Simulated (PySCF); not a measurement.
# C3H6BrF: NMR shieldings, spin-spin couplings, relativistic core levels

Aim: compute the NMR shieldings, spin-spin couplings, relativistic core levels of C3H6BrF (`FCCCBr`).

Computed with PySCF 2.14.0 and routines of our own; the level stands in each step. Atoms count from 0.

## 1. The system as given

11 atoms, charge 0, multiplicity 1; geometry from: GFN2-xTB.

## 2. Optimising the geometry at PBE0-D3(BJ)/def2-SVP

Job settings and geometry (Å):

```
{"job": {"xc": "PBE0", "basis": "def2-SVP", "d3": "d3bj", "grid": 1, "maxiter": 30, "shake": 0.01, "kind": "geom"}, "charge": 0, "multiplicity": 1}
F     -1.203830    -0.333640     1.603970
C     -1.304460     0.136530     0.301850
C     -0.116230    -0.349180    -0.502160
C      1.224180     0.210930     0.088520
Br     2.730510    -0.373470    -0.965080
H     -1.337780     1.239620     0.351770
H     -2.224690    -0.247670    -0.111420
H     -0.052690    -1.433350    -0.478230
H     -0.214930    -0.018800    -1.510530
H      1.197420     1.295870     0.088420
H      1.340610    -0.152680     1.117220
```

Launch:

```sh
OMP_NUM_THREADS=1 python heavy_run.py task.json out
```

The driver reads the jobs from task.json and runs them one after another.

What it wrote:

```text
step   0  E = -2790.91914531  max force = 0.034963
step   1  E = -2790.91909957  max force = 0.016123
step   2  E = -2790.92212174  max force = 0.008721
step   3  E = -2790.92262022  max force = 0.002299
step   4  E = -2790.92266215  max force = 0.000777
step   5  E = -2790.92268181  max force = 0.000403
step   6  E = -2790.92270341  max force = 0.001005
step   7  E = -2790.92271578  max force = 0.000782
step   8  E = -2790.92272087  max force = 0.000246
optimisation converged
```

Run time: 36 s. Hardware: 1 thread of AMD EPYC 9B14, shared host; peak memory 0.51 GiB.

Relaxation path: (the energy doesn't fall at every step)

```
step  energy from step 0 (eV)  largest force component (eV/Å)
   0                   0.0000                          1.7979
   1                   0.0012                          0.8291
   2                  -0.0810                          0.4485
   3                  -0.0946                          0.1182
   4                  -0.0957                          0.0400
   5                  -0.0962                          0.0207
   6                  -0.0968                          0.0517
   7                  -0.0972                          0.0402
   8                  -0.0973                          0.0126
```

Distances of close pairs at the start and the end, largest changes first:

```
  bond  before (Å)  after (Å)  change (Å)
 C2–C3       1.568      1.513      -0.055
 C2–H8       1.066      1.102      +0.037
 C1–H6       1.079      1.103      +0.024
 C2–H7       1.086      1.102      +0.015
 C3–H9       1.085      1.099      +0.014
 F0–C1       1.388      1.375      -0.013
C3–Br4       1.929      1.941      +0.012
 C1–C2       1.515      1.513      -0.002
```

The next job starts from the end point, and lists it.

```
                         at the end point                 value
  point group (found at 0.08 Å tolerance)                    C1
rotational constants (GHz, main isotopes)  13.013, 1.004, 0.969
                        dipole moment (D)                  2.06
```

## 3. NMR shieldings: PBE0/pcJ-1 Br:dyall-v2z, spin–orbit

Job settings and geometry (Å):

```
{"job": {"kind": "hnmr", "xc": "PBE0", "basis": {"default": "pcJ-1", "Br": "dyall-v2z"}, "rel": "so"}, "charge": 0, "multiplicity": 1}
F     -1.542520    -1.025730     0.812885
C     -1.164023    -0.486501    -0.393621
C      0.330227    -0.253285    -0.416466
C      0.766403     0.692155     0.681626
Br     2.691362     0.939360     0.705766
H     -1.717465     0.459084    -0.536150
H     -1.458604    -1.181877    -1.197667
H      0.850483    -1.217924    -0.303582
H      0.613013     0.148687    -1.403075
H      0.329663     1.693005     0.559502
H      0.488288     0.304383     1.669288
```

With the program's defaults for keys left out, this is: PBE0/pcJ-1 Br:dyall-v2z GIAO NMR shielding, X2C with spin-orbit coupling, screened-nuclear two-electron part, Gaussian nuclei, gas phase.

What it wrote:

```text
spin-free SCF
coarse grid: 43008 points
cycle   1  E = -2823.6469489677  dE =  2.508e-01  |g| = 5.059e-01  |ddm| = 2.528e+00
cycle   2  E = -2823.6254286709  dE =  2.152e-02  |g| = 6.367e-01  |ddm| = 7.712e-01
cycle   3  E = -2823.6841048994  dE = -5.868e-02  |g| = 7.374e-02  |ddm| = 4.491e-01
cycle   4  E = -2823.6847573065  dE = -6.524e-04  |g| = 2.848e-02  |ddm| = 5.957e-02
cycle   5  E = -2823.6849319447  dE = -1.746e-04  |g| = 7.239e-03  |ddm| = 2.441e-02
cycle   6  E = -2823.6849425163  dE = -1.057e-05  |g| = 1.052e-03  |ddm| = 6.663e-03
cycle   7  E = -2823.6849426755  dE = -1.591e-07  |g| = 7.528e-04  |ddm| = 1.821e-03
final grid: 90536 points
cycle   8  E = -2823.6850993119  dE =  3.041e-08  |g| = 1.216e-03  |ddm| = 1.613e-03
cycle   9  E = -2823.6850990379  dE =  2.741e-07  |g| = 1.596e-03  |ddm| = 2.094e-03
cycle  10  E = -2823.6850995285  dE = -4.906e-07  |g| = 1.097e-04  |ddm| = 1.331e-03
cycle  11  E = -2823.6850995310  dE = -2.567e-09  |g| = 5.078e-05  |ddm| = 1.194e-04
converged SCF energy = -2823.6850995310
two-component SCF
cycle   1  E = -2823.6182842060  dE = -2.824e+03  |FDS-SDF| = 2.194e+01
cycle   2  E = -2823.7629999597  dE = -1.447e-01  |FDS-SDF| = 9.656e-02
cycle   3  E = -2823.7631319361  dE = -1.320e-04  |FDS-SDF| = 4.041e-03
cycle   4  E = -2823.7631417549  dE = -9.819e-06  |FDS-SDF| = 1.889e-03
cycle   5  E = -2823.7631430563  dE = -1.301e-06  |FDS-SDF| = 9.513e-04
cycle   6  E = -2823.7631435970  dE = -5.407e-07  |FDS-SDF| = 1.445e-04
cycle   7  E = -2823.7631436136  dE = -1.658e-08  |FDS-SDF| = 8.686e-05
converged, E = -2823.7631436136

Field gradients (au) and densities at the nuclei (bohr^-3)
atom        Vxx        Vyy        Vzz        centre      nuclear mean
  0 F     -1.4596    -1.5379     2.9976        449.496        449.477
  1 C     -0.2291    -0.2809     0.5100        125.775        125.773
  2 C     -0.0032    -0.0649     0.0682        125.736        125.734
  3 C     -0.1676    -0.2492     0.4168        125.802        125.799
  4 Br    -3.9935    -4.1287     8.1222      40817.346      40757.593
  5 H     -0.1232    -0.1414     0.2646          0.482          0.482
  6 H     -0.1236    -0.1444     0.2680          0.482          0.482
  7 H     -0.1310    -0.1431     0.2741          0.474          0.474
  8 H     -0.1322    -0.1430     0.2753          0.473          0.473
  9 H     -0.1316    -0.1469     0.2785          0.475          0.475
 10 H     -0.1334    -0.1446     0.2781          0.474          0.474
without picture change
  4 Br                           8.3959                     66240.627

Core orbital energies (eV)
atom   shell        mean    spread
  4 Br 1s       -13364.349   0.000
  4 Br 2s        -1753.675   0.000
  4 Br 3s         -246.686   0.000
  4 Br 4s          -22.080   0.000
  4 Br 2p1/2     -1577.296   0.000
  4 Br 2p3/2     -1529.945   0.070
  4 Br 3p1/2      -184.982   0.000
  4 Br 3p3/2      -178.039   0.234
  4 Br 3d3/2       -71.056   0.260
  4 Br 3d5/2       -69.964   0.351

Shielding tensors (ppm)
atom      isotropic    diamagn.    paramagn.     s11        s22        s33       span
  0 F       426.28      470.24      -43.96     381.61     434.63     462.60      80.99
  1 C       101.91      239.74     -137.83      66.97      85.16     153.60      86.62
  2 C       147.03      245.73      -98.70     127.81     141.24     172.04      44.22
  3 C       157.64      244.52      -86.88     130.22     164.68     178.02      47.80
  4 Br     2653.34     2985.90     -332.56    2215.77    2459.86    3284.37    1068.60
  5 H        27.18       28.06       -0.88      22.72      27.50      31.31       8.59
  6 H        26.84       27.64       -0.80      22.34      26.82      31.35       9.01
  7 H        29.13       29.37       -0.24      24.14      29.66      33.61       9.47
  8 H        29.80       29.52        0.28      25.00      29.99      34.41       9.41
  9 H        28.32       28.64       -0.31      21.23      28.45      35.29      14.07
 10 H        27.82       28.39       -0.56      20.37      28.25      34.86      14.49
```

Run time: 80 s. Hardware: 1 thread of AMD EPYC 9B14, shared host; peak memory 1.5 GiB.

From this job:

```
                       quantity       value
energy from spin-orbit coupling  -0.0780 Eh
```

Orbitals, density, ELF and potential are computed afterwards from the orbital file.

Frontier orbitals at PBE0/dyall-v2z+pcJ-1, with the share of their density that lies nearest to each atom:

```
orbital  energy (eV)                                    lies on
   HOMO        -7.66                                   Br4 87 %
   LUMO         0.13  Br4 42 %; C3 26 %; H9, H10 about 7 % each
```

ELF in a plane through or near 5 of the atoms.

Values, 10 rows by 14 columns:
```
0.00 0.00 0.00 0.00 0.00 0.00 0.00 0.00 0.00 0.00 0.00 0.00 0.00 0.00
0.00 0.00 0.00 0.00 0.00 0.00 0.00 0.00 0.00 0.00 0.00 0.00 0.00 0.00
0.00 0.00 0.00 0.00 0.00 0.06 0.05 0.00 0.01 0.01 0.00 0.00 0.00 0.00
0.00 0.01 0.23 0.17 0.05 0.53 0.46 0.01 0.08 0.14 0.01 0.00 0.00 0.00
0.00 0.33 0.80 0.80 0.47 0.30 0.38 0.16 0.41 0.41 0.05 0.01 0.00 0.00
0.00 0.37 0.84 0.46 0.38 0.57 0.93 0.61 0.65 0.83 0.93 0.28 0.00 0.00
0.00 0.13 0.64 0.26 0.65 0.07 0.50 0.43 0.30 0.97 1.00 0.46 0.00 0.00
0.00 0.02 0.27 0.78 0.74 0.03 0.27 0.47 0.06 0.07 0.28 0.00 0.00 0.00
0.00 0.00 0.03 0.21 0.17 0.00 0.03 0.05 0.01 0.00 0.00 0.00 0.00 0.00
0.00 0.00 0.00 0.00 0.00 0.00 0.00 0.00 0.00 0.00 0.00 0.00 0.00 0.00
```
The map spans 10.9 Å across and 7.9 Å up, centred on the molecule. Atoms in the plane (x, y in Å): C1 (1.3, 0.1), C2 (0.0, -0.6), C3 (-1.1, 0.4), Br4 (-2.9, -0.5), H6 (2.2, -0.6).

On the surface of density 0.002 e/bohr³ the electrostatic potential runs from -0.89 V near F0 to 1.16 V near H5.

## 4. Spin-spin couplings: PBE0/pcJ-1 Br:dyall-v2z, spin–orbit

Settings changed since step 3:

```diff
@@ -1,2 +1,2 @@
-{"job": {"kind": "hnmr", "xc": "PBE0", "basis": {"default": "pcJ-1", "Br": "dyall-v2z"}, "rel": "so"}, "charge": 0, "multiplicity": 1}
+{"job": {"kind": "hj", "xc": "PBE0", "basis": {"default": "pcJ-1", "Br": "dyall-v2z"}, "rel": "so", "atoms": [4]}, "charge": 0, "multiplicity": 1}
 F     -1.542520    -1.025730     0.812885
```

With the program's defaults for keys left out, this is: PBE0/pcJ-1 Br:dyall-v2z indirect spin-spin coupling, X2C with spin-orbit coupling, screened-nuclear two-electron part, Gaussian nuclei, gas phase.

What it wrote:

```text
spin-free SCF
coarse grid: 43008 points
cycle   1  E = -2823.6469489677  dE =  2.508e-01  |g| = 5.059e-01  |ddm| = 2.528e+00
cycle   2  E = -2823.6254286709  dE =  2.152e-02  |g| = 6.367e-01  |ddm| = 7.712e-01
cycle   3  E = -2823.6841048994  dE = -5.868e-02  |g| = 7.374e-02  |ddm| = 4.491e-01
cycle   4  E = -2823.6847573065  dE = -6.524e-04  |g| = 2.848e-02  |ddm| = 5.957e-02
cycle   5  E = -2823.6849319447  dE = -1.746e-04  |g| = 7.239e-03  |ddm| = 2.441e-02
cycle   6  E = -2823.6849425163  dE = -1.057e-05  |g| = 1.052e-03  |ddm| = 6.663e-03
cycle   7  E = -2823.6849426755  dE = -1.591e-07  |g| = 7.528e-04  |ddm| = 1.821e-03
final grid: 90536 points
cycle   8  E = -2823.6850993119  dE =  3.041e-08  |g| = 1.216e-03  |ddm| = 1.613e-03
cycle   9  E = -2823.6850990379  dE =  2.741e-07  |g| = 1.596e-03  |ddm| = 2.094e-03
cycle  10  E = -2823.6850995285  dE = -4.906e-07  |g| = 1.097e-04  |ddm| = 1.331e-03
cycle  11  E = -2823.6850995310  dE = -2.567e-09  |g| = 5.078e-05  |ddm| = 1.194e-04
converged SCF energy = -2823.6850995310
two-component SCF
cycle   1  E = -2823.6182842060  dE = -2.824e+03  |FDS-SDF| = 2.194e+01
cycle   2  E = -2823.7629999597  dE = -1.447e-01  |FDS-SDF| = 9.656e-02
cycle   3  E = -2823.7631319361  dE = -1.320e-04  |FDS-SDF| = 4.041e-03
cycle   4  E = -2823.7631417549  dE = -9.819e-06  |FDS-SDF| = 1.889e-03
cycle   5  E = -2823.7631430563  dE = -1.301e-06  |FDS-SDF| = 9.513e-04
cycle   6  E = -2823.7631435970  dE = -5.407e-07  |FDS-SDF| = 1.445e-04
cycle   7  E = -2823.7631436136  dE = -1.658e-08  |FDS-SDF| = 8.686e-05
converged, E = -2823.7631436136

Indirect spin-spin couplings
  i        j     bonds      J/Hz   K/1e19 T2/J   anisotropy/Hz
  4  79Br   0  19F    4       -0.99       -0.35        13.8
  4  79Br   1  13C    3        4.02        5.30        27.4
  4  79Br   2  13C    2        2.59        3.41        35.7
  4  79Br   3  13C    1      -77.50     -102.03        71.9
  4  79Br   5   1H    4       -0.31       -0.10         1.9
  4  79Br   6   1H    4        1.17        0.39         8.4
  4  79Br   7   1H    3        5.52        1.83         8.5
  4  79Br   8   1H    3        4.22        1.40         8.4
  4  79Br   9   1H    2       22.32        7.39       -30.3
  4  79Br  10   1H    2       21.37        7.08       -30.9
```

Wall time 62 s (1 thread of AMD EPYC 9B14, shared host); peak memory 1.1 GiB.

From this job:

```
                       quantity       value
energy from spin-orbit coupling  -0.0780 Eh
```

## 5. Relativistic core levels: PBE0/pcJ-1 Br:dyall-v2z, spin–orbit

Settings changed since step 4:

```diff
@@ -1,2 +1,2 @@
-{"job": {"kind": "hj", "xc": "PBE0", "basis": {"default": "pcJ-1", "Br": "dyall-v2z"}, "rel": "so", "atoms": [4]}, "charge": 0, "multiplicity": 1}
+{"job": {"kind": "hxps", "xc": "PBE0", "basis": {"default": "pcJ-1", "Br": "dyall-v2z"}, "rel": "so", "holes": [[4, "3d"]]}, "charge": 0, "multiplicity": 1}
 F     -1.542520    -1.025730     0.812885
```

Level: PBE0/pcJ-1 Br:dyall-v2z core ionisation, delta-SCF with one localised hole, X2C with spin-orbit coupling, screened-nuclear two-electron part, Gaussian nuclei, gas phase.

What it wrote:

```text
spin-free SCF
coarse grid: 43008 points
cycle   1  E = -2823.6469489677  dE =  2.508e-01  |g| = 5.059e-01  |ddm| = 2.528e+00
cycle   2  E = -2823.6254286709  dE =  2.152e-02  |g| = 6.367e-01  |ddm| = 7.712e-01
cycle   3  E = -2823.6841048994  dE = -5.868e-02  |g| = 7.374e-02  |ddm| = 4.491e-01
cycle   4  E = -2823.6847573065  dE = -6.524e-04  |g| = 2.848e-02  |ddm| = 5.957e-02
cycle   5  E = -2823.6849319447  dE = -1.746e-04  |g| = 7.239e-03  |ddm| = 2.441e-02
cycle   6  E = -2823.6849425163  dE = -1.057e-05  |g| = 1.052e-03  |ddm| = 6.663e-03
cycle   7  E = -2823.6849426755  dE = -1.591e-07  |g| = 7.528e-04  |ddm| = 1.821e-03
final grid: 90536 points
cycle   8  E = -2823.6850993119  dE =  3.041e-08  |g| = 1.216e-03  |ddm| = 1.613e-03
cycle   9  E = -2823.6850990379  dE =  2.741e-07  |g| = 1.596e-03  |ddm| = 2.094e-03
cycle  10  E = -2823.6850995285  dE = -4.906e-07  |g| = 1.097e-04  |ddm| = 1.331e-03
cycle  11  E = -2823.6850995310  dE = -2.567e-09  |g| = 5.078e-05  |ddm| = 1.194e-04
converged SCF energy = -2823.6850995310
two-component SCF
cycle   1  E = -2823.6182842060  dE = -2.824e+03  |FDS-SDF| = 2.194e+01
cycle   2  E = -2823.7629999597  dE = -1.447e-01  |FDS-SDF| = 9.656e-02
cycle   3  E = -2823.7631319361  dE = -1.320e-04  |FDS-SDF| = 4.041e-03
cycle   4  E = -2823.7631417549  dE = -9.819e-06  |FDS-SDF| = 1.889e-03
cycle   5  E = -2823.7631430563  dE = -1.301e-06  |FDS-SDF| = 9.513e-04
cycle   6  E = -2823.7631435970  dE = -5.407e-07  |FDS-SDF| = 1.445e-04
cycle   7  E = -2823.7631436136  dE = -1.658e-08  |FDS-SDF| = 8.686e-05
converged, E = -2823.7631436136

Field gradients (au) and densities at the nuclei (bohr^-3)
atom        Vxx        Vyy        Vzz        centre      nuclear mean
  0 F     -1.4596    -1.5379     2.9976        449.496        449.477
  1 C     -0.2291    -0.2809     0.5100        125.775        125.773
  2 C     -0.0032    -0.0649     0.0682        125.736        125.734
  3 C     -0.1676    -0.2492     0.4168        125.802        125.799
  4 Br    -3.9935    -4.1287     8.1222      40817.346      40757.593
  5 H     -0.1232    -0.1414     0.2646          0.482          0.482
  6 H     -0.1236    -0.1444     0.2680          0.482          0.482
  7 H     -0.1310    -0.1431     0.2741          0.474          0.474
  8 H     -0.1322    -0.1430     0.2753          0.473          0.473
  9 H     -0.1316    -0.1469     0.2785          0.475          0.475
 10 H     -0.1334    -0.1446     0.2781          0.474          0.474
without picture change
  4 Br                           8.3959                     66240.627

Core orbital energies (eV)
atom   shell        mean    spread
  4 Br 1s       -13364.349   0.000
  4 Br 2s        -1753.675   0.000
  4 Br 3s         -246.686   0.000
  4 Br 4s          -22.080   0.000
  4 Br 2p1/2     -1577.296   0.000
  4 Br 2p3/2     -1529.945   0.070
  4 Br 3p1/2      -184.982   0.000
  4 Br 3p3/2      -178.039   0.234
  4 Br 3d3/2       -71.056   0.260
  4 Br 3d5/2       -69.964   0.351

hole in 3d5/2 of atom 4
cycle   1  E = -2820.6178597647  dE = -2.821e+03  |FDS-SDF| = 2.201e+00
cycle   2  E = -2820.7453018521  dE = -1.274e-01  |FDS-SDF| = 2.172e+00
cycle   3  E = -2820.9760882716  dE = -2.308e-01  |FDS-SDF| = 1.280e-01
cycle   4  E = -2820.9779541690  dE = -1.866e-03  |FDS-SDF| = 4.087e-02
cycle   5  E = -2820.9783162762  dE = -3.621e-04  |FDS-SDF| = 1.228e-02
cycle   6  E = -2820.9783484960  dE = -3.222e-05  |FDS-SDF| = 3.063e-03
cycle   7  E = -2820.9783498623  dE = -1.366e-06  |FDS-SDF| = 8.913e-04
cycle   8  E = -2820.9783500674  dE = -2.050e-07  |FDS-SDF| = 2.362e-04
cycle   9  E = -2820.9783500977  dE = -3.032e-08  |FDS-SDF| = 1.384e-04
converged, E = -2820.9783500977

Core binding energies (eV)
atom   line    delta-SCF   -orbital   splitting
  4 Br 3d5/2      75.702      69.96     1.092
```

Wall time 47 s (1 thread of AMD EPYC 9B14, shared host); peak memory 1.3 GiB.

Key values:

```
                       quantity       value
energy from spin-orbit coupling  -0.0780 Eh
```

## 6. NMR shieldings: PBE0/pcJ-1 Br:dyall-v2z, non-relativistic

Settings changed since step 5:

```diff
@@ -1,2 +1,2 @@
-{"job": {"kind": "hxps", "xc": "PBE0", "basis": {"default": "pcJ-1", "Br": "dyall-v2z"}, "rel": "so", "holes": [[4, "3d"]]}, "charge": 0, "multiplicity": 1}
+{"job": {"kind": "hnmr", "xc": "PBE0", "basis": {"default": "pcJ-1", "Br": "dyall-v2z"}, "rel": "nr"}, "charge": 0, "multiplicity": 1}
 F     -1.542520    -1.025730     0.812885
```

With the program's defaults for keys left out, this is: PBE0/pcJ-1 Br:dyall-v2z GIAO NMR shielding, non-relativistic, Gaussian nuclei, gas phase.

What it wrote:

```text
non-relativistic SCF
coarse grid: 43008 points
cycle   1  E = -2791.3456753630  dE = -2.106e+01  |g| = 2.245e+00  |ddm| = 2.598e+00
cycle   2  E = -2791.3346627904  dE =  1.101e-02  |g| = 1.031e+00  |ddm| = 7.205e-01
cycle   3  E = -2791.3736243954  dE = -3.896e-02  |g| = 5.549e-01  |ddm| = 6.540e-01
cycle   4  E = -2791.4045751043  dE = -3.095e-02  |g| = 1.085e-01  |ddm| = 2.979e-01
cycle   5  E = -2791.4059217328  dE = -1.347e-03  |g| = 1.626e-02  |ddm| = 6.044e-02
cycle   6  E = -2791.4059525443  dE = -3.081e-05  |g| = 3.066e-03  |ddm| = 1.241e-02
cycle   7  E = -2791.4059546413  dE = -2.097e-06  |g| = 7.730e-04  |ddm| = 3.896e-03
final grid: 90536 points
cycle   8  E = -2791.4059601237  dE =  9.421e-08  |g| = 1.035e-03  |ddm| = 1.751e-03
cycle   9  E = -2791.4059598527  dE =  2.710e-07  |g| = 1.463e-03  |ddm| = 2.221e-03
cycle  10  E = -2791.4059603914  dE = -5.387e-07  |g| = 1.287e-04  |ddm| = 1.329e-03
cycle  11  E = -2791.4059603934  dE = -1.979e-09  |g| = 6.137e-06  |ddm| = 7.226e-05
converged SCF energy = -2791.4059603934
check of the scalar solution
cycle   1  E = -2791.4059603934  dE = -2.791e+03  |FDS-SDF| = 6.137e-06
cycle   2  E = -2791.4059603933  dE =  1.137e-11  |FDS-SDF| = 6.559e-06
converged, E = -2791.4059603933

Field gradients (au) and densities at the nuclei (bohr^-3)
atom        Vxx        Vyy        Vzz        centre      nuclear mean
  0 F     -1.4555    -1.5338     2.9892        444.745        444.718
  1 C     -0.2294    -0.2810     0.5104        125.202        125.200
  2 C     -0.0040    -0.0652     0.0693        125.164        125.161
  3 C     -0.1685    -0.2496     0.4181        125.227        125.224
  4 Br    -3.7479    -3.8748     7.6227      29275.511      29251.683
  5 H     -0.1233    -0.1414     0.2647          0.482          0.482
  6 H     -0.1237    -0.1445     0.2681          0.482          0.482
  7 H     -0.1310    -0.1432     0.2741          0.474          0.474
  8 H     -0.1322    -0.1431     0.2753          0.473          0.473
  9 H     -0.1315    -0.1470     0.2785          0.475          0.475
 10 H     -0.1333    -0.1448     0.2780          0.474          0.474

Core orbital energies (eV)
atom   shell        mean    spread
  4 Br 1s       -13148.008   0.000
  4 Br 2s        -1703.508   0.000
  4 Br 3s         -238.329   0.000
  4 Br 4s          -21.451   0.000
  4 Br 2p        -1533.966   0.105
  4 Br 3p         -178.561   0.356
  4 Br 3d          -72.083   0.386

Shielding tensors (ppm)
atom      isotropic    diamagn.    paramagn.     s11        s22        s33       span
  0 F       421.85      473.20      -51.36     377.45     430.21     457.87      80.42
  1 C       100.91      240.60     -139.68      65.53      83.78     153.43      87.89
  2 C       145.33      246.59     -101.25     125.47     140.18     170.34      44.86
  3 C       145.37      245.01      -99.64     112.78     146.68     176.64      63.86
  4 Br     2338.35     3121.78     -783.43    1872.12    2113.02    3029.90    1157.78
  5 H        27.14       28.05       -0.92      22.68      27.43      31.30       8.61
  6 H        26.78       27.64       -0.86      22.21      26.77      31.35       9.14
  7 H        29.20       29.37       -0.16      24.39      29.69      33.53       9.13
  8 H        29.88       29.51        0.36      25.25      30.06      34.33       9.08
  9 H        28.34       28.56       -0.23      21.23      28.38      35.40      14.16
 10 H        27.80       28.32       -0.51      20.30      28.16      34.95      14.64
```

Wall time 29 s (1 thread of AMD EPYC 9B14, shared host); peak memory 1.3 GiB.

(Continued in part 2 of 2.)
